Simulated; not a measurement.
**H started in the widest void in zincblende SnC, 65 atoms, charge −1**

Wanted: path and barrier of the jump (PBEsol and HSE06).

All numbers are computed with an electronic-structure code (PAW, plane waves).

### Step 1. The starting cell

65 atoms (32 Sn, 32 C, 1 H); a = 10.068 Å, b = 10.068 Å, c = 10.068 Å, α = 90.00°, β = 90.00°, γ = 90.00°. All atoms were shaken off their sites by about 0.02 Å along each axis. Defect site 1: (0.500, 0.500, 0.750).

The runs, in order: (2) PBEsol relaxation at the single k point (¼, ¼, ¼), on 1 × NVIDIA GB200 with 8 threads of Arm Neoverse-V2; (3) HSE06 single point at the single k point (¼, ¼, ¼), on 1 × NVIDIA GB200 with 8 threads of Arm Neoverse-V2; (4) PBEsol band at the single k point (¼, ¼, ¼), on 1 × NVIDIA GB200 with 8 threads of Arm Neoverse-V2; (5) HSE06 single point at the single k point (¼, ¼, ¼), on 1 × NVIDIA GB200 with 8 threads of Arm Neoverse-V2.

### Step 2. Relaxation of the positions (PBEsol)

The input, in.yaml:

```yaml
crystal:
  lattice:
    - [10.067962, 0.000000, 0.000000]
    - [0.000000, 10.067962, 0.000000]
    - [0.000000, 0.000000, 10.067962]
  atoms:
    - { symbol: Sn, position: [0.999266, 0.999748, 0.002593] }
    - { symbol: Sn, position: [0.000629, 0.000085, 0.502083] }
    - { symbol: Sn, position: [0.002465, 0.498966, 0.999823] }
    - { symbol: Sn, position: [0.999702, 0.500198, 0.502893] }
    - { symbol: Sn, position: [0.498494, 0.998442, 0.999861] }
    - { symbol: Sn, position: [0.501678, 0.999391, 0.499390] }
    - { symbol: Sn, position: [0.499543, 0.496870, 0.004696] }
    - { symbol: Sn, position: [0.496049, 0.500509, 0.497924] }
    - { symbol: Sn, position: [0.251287, 0.249628, 0.002962] }
    - { symbol: Sn, position: [0.247563, 0.249109, 0.499883] }
    - { symbol: Sn, position: [0.250895, 0.749370, 0.000106] }
    - { symbol: Sn, position: [0.246481, 0.746793, 0.503783] }
    - { symbol: Sn, position: [0.751533, 0.251618, 0.002146] }
    - { symbol: Sn, position: [0.747153, 0.250886, 0.493953] }
    - { symbol: Sn, position: [0.751081, 0.748984, 0.002051] }
    - { symbol: Sn, position: [0.749097, 0.752052, 0.499298] }
    - { symbol: Sn, position: [0.251906, 0.998967, 0.251951] }
    - { symbol: Sn, position: [0.250670, 0.002016, 0.751221] }
    - { symbol: Sn, position: [0.248696, 0.500779, 0.252386] }
    - { symbol: Sn, position: [0.250477, 0.498617, 0.752014] }
    - { symbol: Sn, position: [0.749093, 0.000155, 0.248532] }
    - { symbol: Sn, position: [0.750419, 0.002106, 0.748957] }
    - { symbol: Sn, position: [0.747680, 0.499904, 0.251373] }
    - { symbol: Sn, position: [0.747317, 0.504550, 0.749575] }
    - { symbol: Sn, position: [0.999151, 0.251166, 0.249218] }
    - { symbol: Sn, position: [0.998441, 0.249476, 0.748465] }
    - { symbol: Sn, position: [0.997352, 0.749154, 0.247957] }
    - { symbol: Sn, position: [0.000714, 0.752563, 0.749137] }
    - { symbol: Sn, position: [0.498321, 0.252212, 0.250014] }
    - { symbol: Sn, position: [0.503148, 0.252419, 0.751393] }
    - { symbol: Sn, position: [0.499697, 0.749136, 0.255648] }
    - { symbol: Sn, position: [0.502694, 0.750112, 0.746460] }
    - { symbol: C, position: [0.126508, 0.126842, 0.124968] }
    - { symbol: C, position: [0.125675, 0.124492, 0.627404] }
    - { symbol: C, position: [0.124941, 0.624140, 0.123916] }
    - { symbol: C, position: [0.123852, 0.623028, 0.624407] }
    - { symbol: C, position: [0.623107, 0.126287, 0.125495] }
    - { symbol: C, position: [0.623292, 0.123199, 0.624929] }
    - { symbol: C, position: [0.622317, 0.624260, 0.124728] }
    - { symbol: C, position: [0.623458, 0.624539, 0.622023] }
    - { symbol: C, position: [0.375095, 0.373295, 0.122037] }
    - { symbol: C, position: [0.377379, 0.373568, 0.624577] }
    - { symbol: C, position: [0.374955, 0.872423, 0.121305] }
    - { symbol: C, position: [0.374802, 0.873439, 0.628408] }
    - { symbol: C, position: [0.876135, 0.376815, 0.125998] }
    - { symbol: C, position: [0.876086, 0.370442, 0.624576] }
    - { symbol: C, position: [0.879543, 0.875226, 0.126661] }
    - { symbol: C, position: [0.873802, 0.873347, 0.624476] }
    - { symbol: C, position: [0.376383, 0.123768, 0.376089] }
    - { symbol: C, position: [0.376162, 0.122223, 0.878277] }
    - { symbol: C, position: [0.376022, 0.623825, 0.376141] }
    - { symbol: C, position: [0.370922, 0.624727, 0.880104] }
    - { symbol: C, position: [0.874885, 0.124830, 0.374278] }
    - { symbol: C, position: [0.871553, 0.123881, 0.876088] }
    - { symbol: C, position: [0.875721, 0.622697, 0.375435] }
    - { symbol: C, position: [0.873781, 0.624761, 0.877122] }
    - { symbol: C, position: [0.124118, 0.374563, 0.371310] }
    - { symbol: C, position: [0.127235, 0.372918, 0.876281] }
    - { symbol: C, position: [0.125290, 0.872691, 0.375888] }
    - { symbol: C, position: [0.124302, 0.872016, 0.874651] }
    - { symbol: C, position: [0.626386, 0.376508, 0.376449] }
    - { symbol: C, position: [0.625900, 0.373172, 0.876184] }
    - { symbol: C, position: [0.622957, 0.874759, 0.376835] }
    - { symbol: C, position: [0.624480, 0.875343, 0.875303] }
    - { symbol: H, position: [0.499654, 0.494898, 0.750698] }
  symmetry: { detect: false }
kpoints:
  mp_grid: { grid: [1, 1, 1], shift: [0.25, 0.25, 0.25] }
hamiltonian:
  xc: pbesol
total_charge: -1
scf:
  occupations: { method: fermi_dirac, width: 0.01 }
relax:
  f_tol: 0.03
  max_steps: 80
  escape_saddle: false
  adjacent_minimum: "off"
output:
  forces: true
  eigenvalues: true
  populations: true
  charged_corrections: { epsilon: 9 }
```

Command:

```
$ dft run in.yaml --threads 8 --pin off --max-ram 118750MiB --runs-dir r --events-out ev --progress --plain --backend cuda --devices 0, --max-vram 170GiB
```

Only the run's report was kept, not its log:

| item | value |
| --- | --- |
| plane waves | 20005 |
| k points | 1 |
| bands | 354 |
| electrons | 578 |
| SCF iterations of the last step | 6 |
| free energy (eV) | -198239.8486 |
| E at zero smearing (eV) | -198239.8486 |
| Fermi energy (eV) | 11.756 |
| largest force (eV/Å) | 0.027 on atom 15 |
| monopole term (eV) | 0.225 |

It took 9.8 s on 1 × NVIDIA GB200 with 8 threads of Arm Neoverse-V2, shared host; peak host memory 1.9 GiB.

Recorded steps of the relaxation:

| accepted step | energy change (eV) | largest force component (eV/Å) | SCF cycles |
| --- | --- | --- | --- |
| 1 | 0.000 | 1.570 | 6 |
| 2 | -0.811 | 0.389 | 6 |
| 3 | -0.943 | 0.299 | 6 |
| 4 | -1.047 | 0.283 | 6 |
| 5 | -1.166 | 0.409 | 6 |
| 6 | -1.301 | 0.474 | 6 |
| 7 | -1.463 | 0.525 | 6 |
| 8 | -1.653 | 0.559 | 6 |
| 9 | -1.854 | 0.541 | 6 |
| 10 | -2.108 | 0.503 | 5 |
| 11 | -2.291 | 0.337 | 5 |
| 12 | -2.398 | 0.061 | 5 |
| 13 | -2.402 | 0.017 | 6 |

Largest shifts, less the median shift:

| atom | shift (Å) | dx | dy | dz |
| --- | --- | --- | --- | --- |
| H65 | 2.206 | 1.260 | 1.303 | 1.257 |
| Sn7 | 0.114 | 0.045 | 0.067 | -0.081 |
| Sn32 | 0.097 | 0.014 | -0.048 | 0.083 |
| Sn15 | 0.091 | -0.056 | -0.041 | -0.059 |
| Sn14 | 0.080 | 0.031 | -0.009 | 0.073 |
| C56 | 0.076 | 0.073 | -0.007 | -0.018 |
| C39 | 0.075 | 0.023 | -0.002 | 0.071 |
| C47 | 0.074 | -0.063 | -0.026 | -0.027 |

Neighbours of the placed atom H65, before and after:

| atom | before (Å) | after (Å) | own shift (Å) |
| --- | --- | --- | --- |
| Sn15 | 4.400 | 2.104 | 0.125 |
| Sn32 | 2.570 | 2.108 | 0.091 |
| Sn7 | 2.557 | 2.108 | 0.116 |
| Sn24 | 2.495 | 2.109 | 0.054 |
| C52 | 2.255 | 2.576 | 0.076 |
| C62 | 2.171 | 2.576 | 0.074 |
| C40 | 2.222 | 2.576 | 0.047 |
| C39 | 4.172 | 2.579 | 0.054 |

Spacing of the frontier levels at the single k point (¼, ¼, ¼): 1.99 eV (10.760 to 12.749 eV).

### Step 3. HSE06 single point

The input, in.yaml:

```yaml
crystal:
  lattice:
    - [10.067962, 0.000000, 0.000000]
    - [0.000000, 10.067962, 0.000000]
    - [0.000000, 0.000000, 10.067962]
  atoms:
    - { symbol: Sn, position: [0.997142, 0.996894, 0.998651] }
    - { symbol: Sn, position: [0.997834, 0.997580, 0.498490] }
    - { symbol: Sn, position: [0.999440, 0.497388, 0.998570] }
    - { symbol: Sn, position: [0.997448, 0.497394, 0.499163] }
    - { symbol: Sn, position: [0.497643, 0.999190, 0.998569] }
    - { symbol: Sn, position: [0.497647, 0.997190, 0.499168] }
    - { symbol: Sn, position: [0.501986, 0.501730, 0.994595] }
    - { symbol: Sn, position: [0.497968, 0.497717, 0.497250] }
    - { symbol: Sn, position: [0.248442, 0.248194, 0.998909] }
    - { symbol: Sn, position: [0.247997, 0.247743, 0.498694] }
    - { symbol: Sn, position: [0.246063, 0.747756, 0.998708] }
    - { symbol: Sn, position: [0.248444, 0.747948, 0.499141] }
    - { symbol: Sn, position: [0.748007, 0.245818, 0.998708] }
    - { symbol: Sn, position: [0.748207, 0.248187, 0.499134] }
    - { symbol: Sn, position: [0.743462, 0.743195, 0.994157] }
    - { symbol: Sn, position: [0.748006, 0.747757, 0.496762] }
    - { symbol: Sn, position: [0.247792, 0.997582, 0.248537] }
    - { symbol: Sn, position: [0.248470, 0.997186, 0.748339] }
    - { symbol: Sn, position: [0.248473, 0.497395, 0.248145] }
    - { symbol: Sn, position: [0.246549, 0.497716, 0.748668] }
    - { symbol: Sn, position: [0.747951, 0.996889, 0.247846] }
    - { symbol: Sn, position: [0.747870, 0.999190, 0.748338] }
    - { symbol: Sn, position: [0.747866, 0.497390, 0.250145] }
    - { symbol: Sn, position: [0.743913, 0.501715, 0.752657] }
    - { symbol: Sn, position: [0.997835, 0.247542, 0.248535] }
    - { symbol: Sn, position: [0.997447, 0.248209, 0.748340] }
    - { symbol: Sn, position: [0.997141, 0.747698, 0.247848] }
    - { symbol: Sn, position: [0.999438, 0.747616, 0.748336] }
    - { symbol: Sn, position: [0.497648, 0.248221, 0.248148] }
    - { symbol: Sn, position: [0.497969, 0.246304, 0.748666] }
    - { symbol: Sn, position: [0.497646, 0.747613, 0.250145] }
    - { symbol: Sn, position: [0.502001, 0.743633, 0.752680] }
    - { symbol: C, position: [0.122696, 0.122450, 0.123323] }
    - { symbol: C, position: [0.122836, 0.122571, 0.623508] }
    - { symbol: C, position: [0.122745, 0.622554, 0.124689] }
    - { symbol: C, position: [0.123015, 0.622681, 0.622343] }
    - { symbol: C, position: [0.622797, 0.122496, 0.124688] }
    - { symbol: C, position: [0.622930, 0.122767, 0.622344] }
    - { symbol: C, position: [0.622544, 0.622289, 0.129705] }
    - { symbol: C, position: [0.623224, 0.622975, 0.617651] }
    - { symbol: C, position: [0.374176, 0.373920, 0.122486] }
    - { symbol: C, position: [0.373119, 0.372861, 0.623820] }
    - { symbol: C, position: [0.372804, 0.872438, 0.123367] }
    - { symbol: C, position: [0.374184, 0.871531, 0.624888] }
    - { symbol: C, position: [0.872687, 0.372547, 0.123385] }
    - { symbol: C, position: [0.871801, 0.373912, 0.624866] }
    - { symbol: C, position: [0.871194, 0.870932, 0.121879] }
    - { symbol: C, position: [0.872682, 0.872436, 0.623502] }
    - { symbol: C, position: [0.372810, 0.122578, 0.373530] }
    - { symbol: C, position: [0.371638, 0.122761, 0.873634] }
    - { symbol: C, position: [0.371637, 0.622683, 0.373713] }
    - { symbol: C, position: [0.366943, 0.622968, 0.873938] }
    - { symbol: C, position: [0.872630, 0.122447, 0.373391] }
    - { symbol: C, position: [0.873987, 0.122497, 0.873502] }
    - { symbol: C, position: [0.874001, 0.622544, 0.373444] }
    - { symbol: C, position: [0.879008, 0.622281, 0.873243] }
    - { symbol: C, position: [0.122832, 0.372553, 0.373524] }
    - { symbol: C, position: [0.123017, 0.371384, 0.873637] }
    - { symbol: C, position: [0.122695, 0.872375, 0.373395] }
    - { symbol: C, position: [0.122753, 0.873737, 0.873501] }
    - { symbol: C, position: [0.622935, 0.371386, 0.373718] }
    - { symbol: C, position: [0.623218, 0.366701, 0.873927] }
    - { symbol: C, position: [0.622794, 0.873747, 0.373451] }
    - { symbol: C, position: [0.622534, 0.878762, 0.873237] }
    - { symbol: H, position: [0.622778, 0.622561, 0.873512] }
  symmetry: { detect: false }
kpoints:
  mp_grid: { grid: [1, 1, 1], shift: [0.25, 0.25, 0.25] }
hamiltonian:
  xc: hse06
total_charge: -1
scf:
  occupations: { method: fermi_dirac, width: 0.01 }
output:
  forces: true
  eigenvalues: true
  populations: true
  charged_corrections: { epsilon: 9 }
  eigenstates: { kpoints: [[0.25, 0.25, 0.25]], e_range: [-6.0, 6.0], localisation: true }
```

Command:

```
$ dft run in.yaml --threads 8 --pin off --max-ram 118750MiB --runs-dir r --events-out ev --progress --plain --backend cuda --devices 0, --max-vram 170GiB
```

Only the run's report was kept, not its log:

| item | value |
| --- | --- |
| plane waves | 20005 |
| k points | 1 |
| bands | 354 |
| electrons | 578 |
| SCF iterations | 21 |
| outer exchange loops | 2 |
| free energy (eV) | -200889.0168 |
| E at zero smearing (eV) | -200889.0168 |
| Fermi energy (eV) | 11.806 |
| largest force (eV/Å) | 0.100 on atom 15 |
| monopole term (eV) | 0.225 |

Wall time 20 s (1 × NVIDIA GB200 with 8 threads of Arm Neoverse-V2, shared host); peak host memory 3.6 GiB.

Spacing of the frontier levels at the single k point (¼, ¼, ¼): 2.90 eV (10.358 to 13.253 eV).

Frontier states and how far they spread:

| level (eV) | spin | filling | atoms sharing it | main element | its share | largest atom |
| --- | --- | --- | --- | --- | --- | --- |
| -0.54 | both | 2.00 | 41.4 | C | 0.80 | – |
| 0.00 | both | 2.00 | 9.6 | C | 0.52 | H65 (0.29) |
| 0.00 | both | 2.00 | 44.5 | C | 0.83 | – |
| 0.00 | both | 2.00 | 44.5 | C | 0.83 | – |
| 2.90 | both | 0.00 | 61.0 | Sn | 0.60 | – |
| 2.90 | both | 0.00 | 61.0 | Sn | 0.60 | – |
| 2.91 | both | 0.00 | 57.3 | C | 0.56 | – |
| 3.19 | both | 0.00 | 53.0 | Sn | 0.55 | – |

The largest force by HSE06 is 0.10 eV/Å, on Sn15: the geometry is not this level's minimum.

(Part 1 of 2 ends here.)
